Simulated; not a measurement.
# C: from a guess to a relaxed structure, part 2 of 4

Where does this trial cell of C go when cell and atoms are let free?

DFT PBE, scalar-relativistic, plane waves, PAW.

### Step 3. Coarse relaxation

input.yaml: that of step 2 with these lines changed.

```diff
@@ -27 +27,6 @@
   eigenvalues: true
+relax:
+  adjacent_minimum: "off"
+  f_tol: 0.04
+  max_steps: 70
+  cell: { stress_tol: 0.4 }
```

On the command line:

```
$ dft run input.yaml --threads 1 --pin off --max-ram 2560MiB --backend cpu --events-out ev --progress --plain --runs-dir out
```

Output:

```text
Warning: RAYON_NUM_THREADS=1 ignored (pool sized by the plan → 1); use --threads N
Engine: dft, aarch64-unknown-linux-gnu
Pseudopotentials: kind: paw
Pseudopotential: C, paw, valence charge 4, recommended cutoff 420 eV (normal), C.paw
Functional definition: PBE
  parameter kappa = 0.804
  parameter beta = 0.06672455060314922
  exchange = pbe_x(kappa = kappa, mu = beta*pi^2/3)
  correlation = pbe_c(beta = beta)
Crystal: 8 atoms, lattice volume = 47.759 Å³
Basis set: ecut = 420 eV, 927 PW (Γ), exchange–correlation on 60×60×32 points (8 copies of the dense FFT grid, shifted against one another)
Bands: 24, of which v1, the nominal top of the filled ones, is band 16 counted from 1 (15 counted from 0)
Symmetry: 8 space group operations
Space group: P4322 (ITA 95), of the structure as read, at distance tolerance 3.6e-5 Å
k-points: 30 of 128
Non-local potential: C, projectors of the file, l = 0: 2, l = 1: 2, l = 2: 1
PAW form: soft (Blöchl's): semilocal exchange-correlation on the pseudo side does not see the compensation charge
PAW one-centre angular grid: C, 110 points (default); XC on 64 Gauss nodes
Initial density: superposition of atomic densities (neutral atoms: chi_scale 0, normalization atom), corrected by the library's trained network
Initial wavefunctions: pseudopotential atomic-orbital guess
Functional: x = pbe(κ = 0.804, μ = 0.2195149727645171), c = pbe(β = 0.06672455060314922)
SCF iter   1: F=—  HF=-1996.845233 eV  |F-HF|=—  |Δ(HF+E_count)|=         —  Δρ=1.09e-2  dr2=2.71e-2  ethr=1.77e-3  ⟨swp⟩=5.7  Hψ=3556  notcnv=0  defer=13
preconditioner: auto → none  [insulator: Δε(μ)=2.085 eV  Ē_g=16.122 eV  σ=0.100 eV  W_gap=1.00  n_scr=8 (ndim 8)  ℏωp=30.4 eV  f_vac=0.023  D(μ)=0.00/eV (n_scr^D=0)  ε∞_Penn≈4.6]
SCF iter   2: F=—  HF=-1996.842528 eV  |F-HF|=—  |Δ(HF+E_count)|=   2.71e-3  Δρ=4.75e-3  dr2=4.03e-3  ethr=8.48e-5  ⟨swp⟩=2.0  Hψ=1338  notcnv=0  defer=26
SCF iter   3: F=—  HF=-1996.843729 eV  |F-HF|=—  |Δ(HF+E_count)|=   1.20e-3  Δρ=6.37e-4  dr2=6.02e-5  ethr=1.26e-5  ⟨swp⟩=2.7  Hψ=1182  notcnv=0  defer=26
SCF iter   4: F=—  HF=-1996.843963 eV  |F-HF|=—  |Δ(HF+E_count)|=   2.34e-4  Δρ=1.53e-4  dr2=1.80e-5  ethr=1.88e-7  ⟨swp⟩=2.1  Hψ=1070  notcnv=0  defer=26
SCF iter   5: F=—  HF=-1996.843959 eV  |F-HF|=—  |Δ(HF+E_count)|=   3.56e-6  Δρ=2.70e-5  dr2=1.66e-7  ethr=5.63e-8  ⟨swp⟩=2.0  Hψ=1001  notcnv=0  defer=26
SCF iter   6: F=-1996.843960 eV  HF=-1996.843960 eV  |F-HF|=4.94e-9  |Δ(HF+E_count)|=   2.75e-7  Δρ=5.42e-6  dr2=9.22e-9  ethr=3.13e-10  ⟨swp⟩=10.1  Hψ=3440  notcnv=0
SCF 1 converged in 6 iterations: F = -1996.843960 eV  dr2 = 9.22e-9
relax step   1: F+E_penalty+E_count = -1996.84395952 eV  Δ(F+E_penalty+E_count) = +0.000e0 eV  max|allowed force component| = 2.338e0 eV/Å  Δτ_max = 0.0000 Å  P = +49.089 GPa  Ω = 47.759 Å³  (6 SCF iters, dr2 threshold 1.00e-7 eV, accepted)
Crystal: 8 atoms, lattice volume = 51.341 Å³
Basis set: ecut = 420 eV, 1009 PW (Γ), exchange–correlation on 60×60×32 points (8 copies of the dense FFT grid, shifted against one another)
Initial density: handed on by an earlier stage of this run
Initial wavefunctions: those handed on with the density
iter 1 solved again at ethr=4.45e-4 eV; its pass at ethr=3.10e-3 eV (dr2=1.42e-1 eV) is discarded
SCF iter   1: F=—  HF=-1997.867232 eV  |F-HF|=—  |Δ(HF+E_count)|=         —  Δρ=1.69e-2  dr2=1.41e-1  ethr=4.45e-4  ⟨swp⟩=1.5  Hψ=4644  notcnv=0
preconditioner: auto → none  [insulator: Δε(μ)=2.043 eV  Ē_g=15.414 eV  σ=0.100 eV  W_gap=1.00  n_scr=8 (ndim 8)  ℏωp=29.3 eV  f_vac=0.040  D(μ)=0.00/eV (n_scr^D=0)  ε∞_Penn≈4.6]
SCF iter   2: F=—  HF=-1997.825432 eV  |F-HF|=—  |Δ(HF+E_count)|=   4.18e-2  Δρ=6.13e-3  dr2=1.54e-2  ethr=4.40e-4  ⟨swp⟩=2.7  Hψ=1326  notcnv=0
SCF iter   3: F=—  HF=-1997.822180 eV  |F-HF|=—  |Δ(HF+E_count)|=   3.25e-3  Δρ=8.71e-4  dr2=2.70e-4  ethr=4.81e-5  ⟨swp⟩=2.5  Hψ=1215  notcnv=0
SCF iter   4: F=—  HF=-1997.822386 eV  |F-HF|=—  |Δ(HF+E_count)|=   2.06e-4  Δρ=2.49e-4  dr2=1.35e-5  ethr=8.42e-7  ⟨swp⟩=2.9  Hψ=1259  notcnv=0
SCF iter   5: F=—  HF=-1997.822400 eV  |F-HF|=—  |Δ(HF+E_count)|=   1.34e-5  Δρ=4.95e-5  dr2=2.66e-6  ethr=2.50e-9  ⟨swp⟩=7.8  Hψ=3890  notcnv=0
SCF iter   6: F=-1997.822399 eV  HF=-1997.822399 eV  |F-HF|=3.75e-8  |Δ(HF+E_count)|=   7.79e-7  Δρ=1.20e-5  dr2=2.67e-8  ethr=2.50e-9  ⟨swp⟩=6.1  Hψ=3131  notcnv=0
SCF 2 converged in 6 iterations: F = -1997.822399 eV  dr2 = 2.67e-8
relax step   2: F+E_penalty+E_count = -1997.82239889 eV  Δ(F+E_penalty+E_count) = -9.784e-1 eV  max|allowed force component| = 1.448e0 eV/Å  Δτ_max = 0.0189 Å  P = +19.314 GPa  Ω = 51.341 Å³  energy of the carried Pulay correction = -1.656e-2 eV  (6 SCF iters, dr2 threshold 8.00e-7 eV, accepted)
Crystal: 8 atoms, lattice volume = 54.261 Å³
Basis set: ecut = 420 eV, 1049 PW (Γ), exchange–correlation on 60×60×32 points (8 copies of the dense FFT grid, shifted against one another)
iter 1 solved again at ethr=2.52e-4 eV; its pass at ethr=3.10e-3 eV (dr2=8.08e-2 eV) is discarded
SCF iter   1: F=—  HF=-1998.175358 eV  |F-HF|=—  |Δ(HF+E_count)|=         —  Δρ=1.30e-2  dr2=8.01e-2  ethr=2.52e-4  ⟨swp⟩=1.3  Hψ=4494  notcnv=0
preconditioner: auto → none  [insulator: Δε(μ)=1.761 eV  Ē_g=14.883 eV  σ=0.100 eV  W_gap=1.00  n_scr=8 (ndim 8)  ℏωp=28.5 eV  f_vac=0.043  D(μ)=0.00/eV (n_scr^D=0)  ε∞_Penn≈4.7]
SCF iter   2: F=—  HF=-1998.152420 eV  |F-HF|=—  |Δ(HF+E_count)|=   2.29e-2  Δρ=4.84e-3  dr2=8.96e-3  ethr=2.50e-4  ⟨swp⟩=2.8  Hψ=1254  notcnv=0
SCF iter   3: F=—  HF=-1998.150870 eV  |F-HF|=—  |Δ(HF+E_count)|=   1.55e-3  Δρ=7.94e-4  dr2=2.35e-4  ethr=2.80e-5  ⟨swp⟩=2.3  Hψ=1212  notcnv=0
SCF iter   4: F=—  HF=-1998.150996 eV  |F-HF|=—  |Δ(HF+E_count)|=   1.26e-4  Δρ=2.39e-4  dr2=1.82e-5  ethr=7.35e-7  ⟨swp⟩=2.2  Hψ=1092  notcnv=0
SCF iter   5: F=—  HF=-1998.151002 eV  |F-HF|=—  |Δ(HF+E_count)|=   5.66e-6  Δρ=6.51e-5  dr2=2.18e-6  ethr=5.70e-8  ⟨swp⟩=2.0  Hψ=1065  notcnv=0
SCF iter   6: F=-1998.151002 eV  HF=-1998.151002 eV  |F-HF|=2.46e-8  |Δ(HF+E_count)|=   3.14e-7  Δρ=1.04e-5  dr2=2.07e-8  ethr=2.50e-9  ⟨swp⟩=6.8  Hψ=3328  notcnv=0
SCF 3 converged in 6 iterations: F = -1998.151002 eV  dr2 = 2.07e-8
relax step   3: F+E_penalty+E_count = -1998.15100222 eV  Δ(F+E_penalty+E_count) = -3.286e-1 eV  max|allowed force component| = 3.960e-1 eV/Å  Δτ_max = 0.0219 Å  P = +2.030 GPa  Ω = 54.261 Å³  energy of the carried Pulay correction = -2.920e-2 eV  (6 SCF iters, dr2 threshold 8.00e-7 eV, accepted)
Crystal: 8 atoms, lattice volume = 54.863 Å³
Basis set: ecut = 420 eV, 1065 PW (Γ), exchange–correlation on 60×60×32 points (8 copies of the dense FFT grid, shifted against one another)
iter 1 solved again at ethr=1.09e-4 eV; its pass at ethr=3.10e-3 eV (dr2=3.49e-2 eV) is discarded
SCF iter   1: F=—  HF=-1998.126801 eV  |F-HF|=—  |Δ(HF+E_count)|=         —  Δρ=1.09e-2  dr2=3.28e-2  ethr=1.09e-4  ⟨swp⟩=2.0  Hψ=4849  notcnv=0
preconditioner: auto → none  [insulator: Δε(μ)=1.865 eV  Ē_g=14.751 eV  σ=0.100 eV  W_gap=1.00  n_scr=10 (ndim 8)  ℏωp=28.4 eV  f_vac=0.028  D(μ)=0.00/eV (n_scr^D=0)  ε∞_Penn≈4.7]
SCF iter   2: F=—  HF=-1998.119961 eV  |F-HF|=—  |Δ(HF+E_count)|=   6.84e-3  Δρ=4.71e-3  dr2=4.95e-3  ethr=1.03e-4  ⟨swp⟩=2.2  Hψ=1116  notcnv=0
SCF iter   3: F=—  HF=-1998.119828 eV  |F-HF|=—  |Δ(HF+E_count)|=   1.33e-4  Δρ=7.22e-4  dr2=1.74e-4  ethr=1.55e-5  ⟨swp⟩=2.0  Hψ=1200  notcnv=0
SCF iter   4: F=—  HF=-1998.120042 eV  |F-HF|=—  |Δ(HF+E_count)|=   2.15e-4  Δρ=1.82e-4  dr2=1.37e-5  ethr=5.44e-7  ⟨swp⟩=2.0  Hψ=1055  notcnv=0
SCF iter   5: F=-1998.120042 eV  HF=-1998.120042 eV  |F-HF|=3.08e-8  |Δ(HF+E_count)|=   3.07e-7  Δρ=5.32e-5  dr2=7.07e-7  ethr=2.50e-9  ⟨swp⟩=5.1  Hψ=3765  notcnv=0
SCF 4 converged in 5 iterations: F = -1998.120042 eV  dr2 = 7.07e-7
relax step   4: F+E_penalty+E_count = -1998.12004207 eV  Δ(F+E_penalty+E_count) = +3.096e-2 eV  max|allowed force component| = 2.936e-1 eV/Å  Δτ_max = 0.0287 Å  P = +0.184 GPa  Ω = 54.863 Å³  energy of the carried Pulay correction = -3.173e-2 eV  (5 SCF iters, dr2 threshold 8.00e-7 eV, rejected (line search))
Crystal: 8 atoms, lattice volume = 54.748 Å³
iter 1 solved again at ethr=2.85e-5 eV; its pass at ethr=3.10e-3 eV (dr2=9.13e-3 eV) is discarded
SCF iter   1: F=—  HF=-1998.187437 eV  |F-HF|=—  |Δ(HF+E_count)|=         —  Δρ=5.88e-3  dr2=8.85e-3  ethr=2.85e-5  ⟨swp⟩=2.0  Hψ=4670  notcnv=0
preconditioner: auto → none  [insulator: Δε(μ)=1.785 eV  Ē_g=14.782 eV  σ=0.100 eV  W_gap=1.00  n_scr=10 (ndim 8)  ℏωp=28.4 eV  f_vac=0.035  D(μ)=0.00/eV (n_scr^D=0)  ε∞_Penn≈4.7]
SCF iter   2: F=—  HF=-1998.185691 eV  |F-HF|=—  |Δ(HF+E_count)|=   1.75e-3  Δρ=2.61e-3  dr2=1.60e-3  ethr=2.77e-5  ⟨swp⟩=1.2  Hψ=771  notcnv=0
SCF iter   3: F=—  HF=-1998.185588 eV  |F-HF|=—  |Δ(HF+E_count)|=   1.03e-4  Δρ=2.23e-4  dr2=1.81e-5  ethr=5.00e-6  ⟨swp⟩=2.3  Hψ=1224  notcnv=0
SCF iter   4: F=—  HF=-1998.185746 eV  |F-HF|=—  |Δ(HF+E_count)|=   1.57e-4  Δρ=7.77e-5  dr2=3.34e-6  ethr=5.66e-8  ⟨swp⟩=2.0  Hψ=1081  notcnv=0
SCF iter   5: F=—  HF=-1998.185745 eV  |F-HF|=—  |Δ(HF+E_count)|=   9.65e-7  Δρ=1.93e-5  dr2=1.34e-7  ethr=1.04e-8  ⟨swp⟩=2.0  Hψ=1054  notcnv=0
SCF iter   6: F=-1998.185745 eV  HF=-1998.185745 eV  |F-HF|=2.17e-9  |Δ(HF+E_count)|=   6.31e-9  Δρ=3.99e-6  dr2=2.94e-9  ethr=1.60e-11  ⟨swp⟩=4.4  Hψ=3383  notcnv=0
the search or the solves at the SCF's close seem to have found levels that the self-consistency loop had missed (the run counts 1). By its estimate they hold under 1e-12 electrons; where the run keeps them, the occupations were computed again with them
SCF 5 converged in 6 iterations: F = -1998.185745 eV  dr2 = 2.94e-9
relax step   5: F+E_penalty+E_count = -1998.18574468 eV  Δ(F+E_penalty+E_count) = -3.474e-2 eV  max|allowed force component| = 4.061e-2 eV/Å  Δτ_max = 0.0150 Å  P = -0.524 GPa  Ω = 54.748 Å³  energy of the carried Pulay correction = -3.124e-2 eV  (6 SCF iters, accepted)
Crystal: 8 atoms, lattice volume = 54.632 Å³
iter 1 solved again at ethr=6.21e-7 eV; its pass at ethr=3.10e-3 eV (dr2=1.99e-4 eV) is discarded
SCF iter   1: F=—  HF=-1998.186621 eV  |F-HF|=—  |Δ(HF+E_count)|=         —  Δρ=7.52e-4  dr2=1.90e-4  ethr=6.21e-7  ⟨swp⟩=2.0  Hψ=3920  notcnv=0
preconditioner: auto → none  [insulator: Δε(μ)=1.774 eV  Ē_g=14.807 eV  σ=0.100 eV  W_gap=1.00  n_scr=10 (ndim 8)  ℏωp=28.4 eV  f_vac=0.033  D(μ)=0.00/eV (n_scr^D=0)  ε∞_Penn≈4.7]
SCF iter   2: F=—  HF=-1998.186734 eV  |F-HF|=—  |Δ(HF+E_count)|=   1.13e-4  Δρ=3.05e-4  dr2=2.59e-5  ethr=5.93e-7  ⟨swp⟩=2.6  Hψ=1133  notcnv=0
SCF iter   3: F=—  HF=-1998.186733 eV  |F-HF|=—  |Δ(HF+E_count)|=   1.06e-6  Δρ=7.06e-5  dr2=1.74e-6  ethr=8.10e-8  ⟨swp⟩=2.1  Hψ=1205  notcnv=0
SCF iter   4: F=-1998.186733 eV  HF=-1998.186733 eV  |F-HF|=5.36e-9  |Δ(HF+E_count)|=   1.23e-7  Δρ=1.65e-5  dr2=8.61e-8  ethr=2.50e-9  ⟨swp⟩=6.5  Hψ=3218  notcnv=0
SCF 6 converged in 4 iterations: F = -1998.186733 eV  dr2 = 8.61e-8
relax step   6: F+E_penalty+E_count = -1998.18673278 eV  Δ(F+E_penalty+E_count) = -9.881e-4 eV  max|allowed force component| = 2.755e-2 eV/Å  Δτ_max = 0.0020 Å  P = +0.111 GPa  Ω = 54.632 Å³  energy of the carried Pulay correction = -3.076e-2 eV  (4 SCF iters, dr2 threshold 8.00e-7 eV, accepted)
Basis set: ecut = 420 eV, 1065 PW (Γ), exchange–correlation on 64×64×36 points (8 copies of the dense FFT grid, shifted against one another)
Initial wavefunctions: pseudopotential atomic-orbital guess (no wavefunctions were taken with the density)
iter 1 solved again at ethr=4.83e-7 eV; its pass at ethr=3.10e-3 eV (dr2=1.55e-4 eV) is discarded
SCF iter   1: F=—  HF=-1998.250298 eV  |F-HF|=—  |Δ(HF+E_count)|=         —  Δρ=1.37e-3  dr2=1.56e-4  ethr=4.83e-7  ⟨swp⟩=2.9  Hψ=5203  notcnv=0
preconditioner: auto → none  [insulator: Δε(μ)=1.777 eV  Ē_g=14.805 eV  σ=0.100 eV  W_gap=1.00  n_scr=10 (ndim 8)  ℏωp=28.4 eV  f_vac=0.032  D(μ)=0.00/eV (n_scr^D=0)  ε∞_Penn≈4.7]
SCF iter   2: F=—  HF=-1998.250481 eV  |F-HF|=—  |Δ(HF+E_count)|=   1.83e-4  Δρ=6.76e-4  dr2=3.34e-5  ethr=4.83e-7  ⟨swp⟩=2.0  Hψ=1200  notcnv=0
SCF iter   3: F=—  HF=-1998.250505 eV  |F-HF|=—  |Δ(HF+E_count)|=   2.37e-5  Δρ=5.62e-5  dr2=4.39e-7  ethr=1.04e-7  ⟨swp⟩=3.0  Hψ=1400  notcnv=0
SCF iter   4: F=—  HF=-1998.250506 eV  |F-HF|=—  |Δ(HF+E_count)|=   6.77e-7  Δρ=1.02e-5  dr2=5.40e-8  ethr=1.37e-9  ⟨swp⟩=2.0  Hψ=1140  notcnv=0
SCF iter   5: F=-1998.250506 eV  HF=-1998.250506 eV  |F-HF|=7.32e-10  |Δ(HF+E_count)|=   4.39e-9  Δρ=2.32e-6  dr2=2.42e-9  ethr=1.60e-11  ⟨swp⟩=3.7  Hψ=3130  notcnv=0
SCF 7 converged in 5 iterations: F = -1998.250506 eV  dr2 = 2.42e-9
relax step   7: F+E_penalty+E_count = -1998.25050552 eV  Δ(F+E_penalty+E_count) = -6.377e-2 eV  max|allowed force component| = 2.728e-2 eV/Å  Δτ_max = 0.0000 Å  P = +1.696 GPa  Ω = 54.632 Å³  stress off target by 1.70e0 GPa  SCF on the basis re-selected at this cell (its energy is not comparable with the rows above)  (5 SCF iters)
basis re-selected at this cell: Δ(F+E_penalty+E_count) = -6.377e-2 eV, ΔP = +1.585 GPa vs the last step (what re-selecting the basis moved, of the pressure what is left beyond the Pulay correction that the steps carried, after the strain that the cell walked since its last selection, with what the two solves' SCF thresholds leave and, on support functions, any second-order correction that the steps lacked; it is no measure of the basis error at this ecutwfc). The dense FFT grid was sized anew with the basis: this SCF ran on 32×32×18 points, the steps before it on 30×30×16, so part of this shift can come from that change (see relax.cell in the input reference). This SCF's stress stands 1.70e0 GPa from its target on what of the cell is left free (relax.cell.stress_tol is 4.00e-1 GPa) and its largest allowed force component is 2.73e-2 eV/Å (relax.f_tol is 4.00e-2 eV/Å): not within both, so this SCF does not close the relaxation
Crystal: 8 atoms, lattice volume = 54.915 Å³
iter 1 solved again at ethr=2.49e-6 eV; its pass at ethr=3.10e-3 eV (dr2=7.96e-4 eV) is discarded
SCF iter   1: F=—  HF=-1998.250982 eV  |F-HF|=—  |Δ(HF+E_count)|=         —  Δρ=1.12e-3  dr2=7.23e-4  ethr=2.49e-6  ⟨swp⟩=2.3  Hψ=3972  notcnv=0
preconditioner: auto → none  [insulator: Δε(μ)=1.764 eV  Ē_g=14.750 eV  σ=0.100 eV  W_gap=1.00  n_scr=10 (ndim 8)  ℏωp=28.3 eV  f_vac=0.034  D(μ)=0.00/eV (n_scr^D=0)  ε∞_Penn≈4.7]
SCF iter   2: F=—  HF=-1998.250700 eV  |F-HF|=—  |Δ(HF+E_count)|=   2.82e-4  Δρ=3.60e-4  dr2=6.35e-5  ethr=2.26e-6  ⟨swp⟩=2.8  Hψ=1246  notcnv=0
SCF iter   3: F=—  HF=-1998.250688 eV  |F-HF|=—  |Δ(HF+E_count)|=   1.25e-5  Δρ=6.44e-5  dr2=1.53e-6  ethr=1.98e-7  ⟨swp⟩=2.4  Hψ=1216  notcnv=0
SCF iter   4: F=-1998.250689 eV  HF=-1998.250689 eV  |F-HF|=3.46e-8  |Δ(HF+E_count)|=   5.03e-7  Δρ=1.48e-5  dr2=7.15e-8  ethr=2.50e-9  ⟨swp⟩=5.9  Hψ=3266  notcnv=0
SCF 8 converged in 4 iterations: F = -1998.250689 eV  dr2 = 7.15e-8
relax step   8: F+E_penalty+E_count = -1998.25068855 eV  Δ(F+E_penalty+E_count) = -1.830e-4 eV  max|allowed force component| = 6.490e-3 eV/Å  Δτ_max = 0.0008 Å  P = +0.105 GPa  Ω = 54.915 Å³  energy of the carried Pulay correction = -1.399e-3 eV  (4 SCF iters, dr2 threshold 8.00e-7 eV, accepted)
iter 1 solved again at ethr=6.52e-8 eV; its pass at ethr=3.10e-3 eV (dr2=2.08e-5 eV) is discarded
SCF iter   1: F=—  HF=-1998.252231 eV  |F-HF|=—  |Δ(HF+E_count)|=         —  Δρ=4.52e-5  dr2=2.27e-7  ethr=6.52e-8  ⟨swp⟩=3.3  Hψ=5458  notcnv=0
preconditioner: auto → none  [insulator: Δε(μ)=1.768 eV  Ē_g=14.752 eV  σ=0.100 eV  W_gap=1.00  n_scr=10 (ndim 8)  ℏωp=28.3 eV  f_vac=0.033  D(μ)=0.00/eV (n_scr^D=0)  ε∞_Penn≈4.7]
SCF iter   2: F=—  HF=-1998.252178 eV  |F-HF|=—  |Δ(HF+E_count)|=   5.26e-5  Δρ=2.22e-5  dr2=4.80e-8  ethr=7.10e-10  ⟨swp⟩=2.7  Hψ=1230  notcnv=0
SCF iter   3: F=—  HF=-1998.252178 eV  |F-HF|=—  |Δ(HF+E_count)|=   1.49e-7  Δρ=3.17e-6  dr2=5.29e-9  ethr=1.50e-10  ⟨swp⟩=2.2  Hψ=1160  notcnv=0
SCF iter   4: F=-1998.252178 eV  HF=-1998.252178 eV  |F-HF|=7.00e-11  |Δ(HF+E_count)|=   1.02e-9  Δρ=6.14e-7  dr2=1.09e-10  ethr=1.60e-11  ⟨swp⟩=5.8  Hψ=2709  notcnv=0
SCF 9 converged in 4 iterations: F = -1998.252178 eV  dr2 = 1.09e-10
relax step   9: F+E_penalty+E_count = -1998.25217806 eV  Δ(F+E_penalty+E_count) = -1.490e-3 eV  max|allowed force component| = 6.452e-3 eV/Å  Δτ_max = 0.0000 Å  P = +0.121 GPa  Ω = 54.915 Å³  stress off target by 2.08e-1 GPa  SCF on the basis re-selected at this cell (its energy is not comparable with the rows above)  (4 SCF iters)
basis re-selected at this cell: Δ(F+E_penalty+E_count) = -1.490e-3 eV, ΔP = +0.016 GPa vs the last step (what re-selecting the basis moved, of the pressure what is left beyond the Pulay correction that the steps carried, after the strain that the cell walked since its last selection, with what the two solves' SCF thresholds leave and, on support functions, any second-order correction that the steps lacked; it is no measure of the basis error at this ecutwfc). This SCF's stress stands 2.08e-1 GPa from its target on what of the cell is left free (relax.cell.stress_tol is 4.00e-1 GPa) and its largest allowed force component is 6.45e-3 eV/Å (relax.f_tol is 4.00e-2 eV/Å): within both
SCF converged after 4 iterations
Free energy (F): -1998.252178 eV
Harris-Foulkes:  -1998.252178 eV  (|F-HF|=7.00e-11)
Internal energy: -1998.252178 eV  (E = F + TS)
E sigma→0 (E₀):  -1998.252178 eV
Fermi energy:    11.079773 eV
--- Per-component energies (eV) ---
  E_band       = 57.503205
  E_kinetic    = 723.425294
  E_local      = -833.424502  (includes V_loc(G=0)·N_el)
  E_nonlocal   = 214.183112
  E_hartree    = 240.763875
  E_xc         = -384.821521
  E_vxc        = -477.180774  (∫ρ·V_xc dr)
  E_paw        = -791.997630  (= ΣΔE_a)
  E_vpaw       = -51.027861  (= ΣTr[D̂ρ^β])
  E_aug_tail   = 0.000053  (compensation charges beyond the density's cutoff)
  E_ewald      = -1166.380859
  E_smearing   = -0.000000  (= −TS)
  E_closure    = 0.000000  (closes the sum)
  Σ components = -1998.252178   (vs F -1998.252178, Δ=0.00e0)
--- Forces (eV/Å), atoms counted from 1 ---
  atom   1  C     -0.00645171     0.00228532     0.00248868
  atom   2  C      0.00645171    -0.00228532     0.00248868
  atom   3  C     -0.00228532    -0.00645171     0.00248868
  atom   4  C      0.00228532     0.00645171     0.00248868
  atom   5  C      0.00228532    -0.00645171    -0.00248868
  atom   6  C     -0.00228532     0.00645171    -0.00248868
  atom   7  C      0.00645171     0.00228532    -0.00248868
  atom   8  C     -0.00645171    -0.00228532    -0.00248868
  max |Σ_I F_I| component: 4.51e-17 eV/Å
--- Stress (GPa, compression-positive) ---
        0.076701      -0.000000      -0.000000
       -0.000000       0.076701       0.000000
       -0.000000       0.000000       0.208220
  P = ⅓ Tr σ = 0.1205 GPa (1.205 kbar)
--- Band table (eV; the first three rows and the last of 30) ---
  k-point 0: bands = ["-10.5246", "-7.8565", "-4.7853", "-4.7853", "-0.6497", "0.5215", "1.7957", "1.7957", "4.4975", "5.9658", "5.9658", "7.2584", "9.0467", "9.0467", "9.9514", "10.1979", "14.4479", "14.5556", "14.5556", "17.2668", "17.2668", "17.5362", "18.3255", "18.3732"]
  k-point 1: bands = ["-10.2400", "-7.5753", "-4.6145", "-4.4891", "-0.3889", "0.7022", "1.8216", "1.9356", "3.5914", "4.5839", "5.4937", "6.7142", "8.7345", "8.8782", "9.0967", "9.4118", "14.6617", "15.4701", "15.6977", "16.6225", "17.4548", "18.1715", "18.3400", "18.5574"]
  k-point 2: bands = ["-9.3926", "-6.7372", "-4.1434", "-3.7125", "0.3248", "0.4733", "1.1170", "1.1803", "2.7280", "4.0707", "4.4166", "5.0580", "6.6690", "8.2123", "8.3921", "8.8605", "13.9603", "15.1065", "16.4138", "16.7343", "16.9232", "18.9392", "19.0926", "19.3272"]
  k-point 29: bands = ["-5.1685", "-5.1685", "-4.8061", "-4.8061", "-1.8773", "-1.8773", "1.0988", "1.0988", "3.9848", "3.9848", "5.3756", "5.3756", "5.7564", "5.7564", "7.2258", "7.2258", "13.7708", "13.7708", "14.0345", "14.0345", "17.6447", "17.6447", "20.2553", "20.2553"]
--- Relaxed structure (7 steps of the walk, 6 accepted, 2 SCFs on fresh bases) ---
  F+E_penalty+E_count = -1998.25217806 eV   max|allowed force component| = 6.452e-3 eV/Å   (the final SCF, on the basis selected at the relaxed cell)
  cell:  # Å, volume = 54.9145 Å³
    - [4.664030547141645, -4.449052496407535e-34, 0.0]
    - [-4.449052496407535e-34, 4.664030547141645, -7.711690993773062e-33]
    - [0.0, -4.1235598424944255e-33, 2.5244371224043105]
  atoms:
    - { symbol: C, position: [0.10346350642060453, 0.3309868280287944, 0.22041419732594214] }
    - { symbol: C, position: [0.8965364935793956, 0.6690131719712055, 0.720414197325942] }
    - { symbol: C, position: [0.6690131719712055, 0.10346350642060453, 0.9704141973259423] }
    - { symbol: C, position: [0.3309868280287944, 0.8965364935793956, 0.4704141973259421] }
    - { symbol: C, position: [0.3309868280287944, 0.10346350642060453, 0.029585802674057825] }
    - { symbol: C, position: [0.6690131719712055, 0.8965364935793956, 0.5295858026740577] }
    - { symbol: C, position: [0.8965364935793956, 0.3309868280287944, 0.7795858026740577] }
    - { symbol: C, position: [0.10346350642060453, 0.6690131719712055, 0.27958580267405775] }
```

Wall time 38 s (1 thread of Arm Neoverse V1, shared host); peak memory 0.33 GiB.

Relaxation path:

| step | energy from step 1 (eV/cell) | largest force component (eV/Å) | pressure (GPa) | volume (Å³) |
| --- | --- | --- | --- | --- |
| 1 | 0.0000 | 2.3381 | 49.09 | 47.76 |
| 2 | -0.9784 | 1.4481 | 19.31 | 51.34 |
| 3 | -1.3070 | 0.3960 | 2.03 | 54.26 |
| 4 | -1.2761 | 0.2936 | 0.18 | 54.86 |
| 5 | -1.3418 | 0.0406 | -0.52 | 54.75 |
| 6 | -1.3428 | 0.0276 | 0.11 | 54.63 |
| 7 | -1.4065 | 0.0273 | 1.70 | 54.63 |
| 8 | -1.4067 | 0.0065 | 0.10 | 54.91 |
| 9 | -1.4082 | 0.0065 | 0.12 | 54.91 |

Step 1 is the start. Steps 7, 9 each repeat the geometry before them on a plane-wave basis chosen anew, so the energy can jump there without any move. Step 4 was tried and not accepted.

|  | before | after | change |
| --- | --- | --- | --- |
| a (Å) | 4.470 | 4.664 | +4.3 % |
| b (Å) | 4.470 | 4.664 | +4.3 % |
| c (Å) | 2.390 | 2.524 | +5.6 % |
| volume (Å³/atom) | 5.97 | 6.86 | +15.0 % |
| shortest distance (Å) | 1.479 | 1.473 | -0.4 % |
| space group (0.01 Å) | P4_322 | P4_322 | same |

The run keeps the 8 symmetry operations of the start, so it could not have lowered the symmetry.

(Part 2 of 4 ends here.)
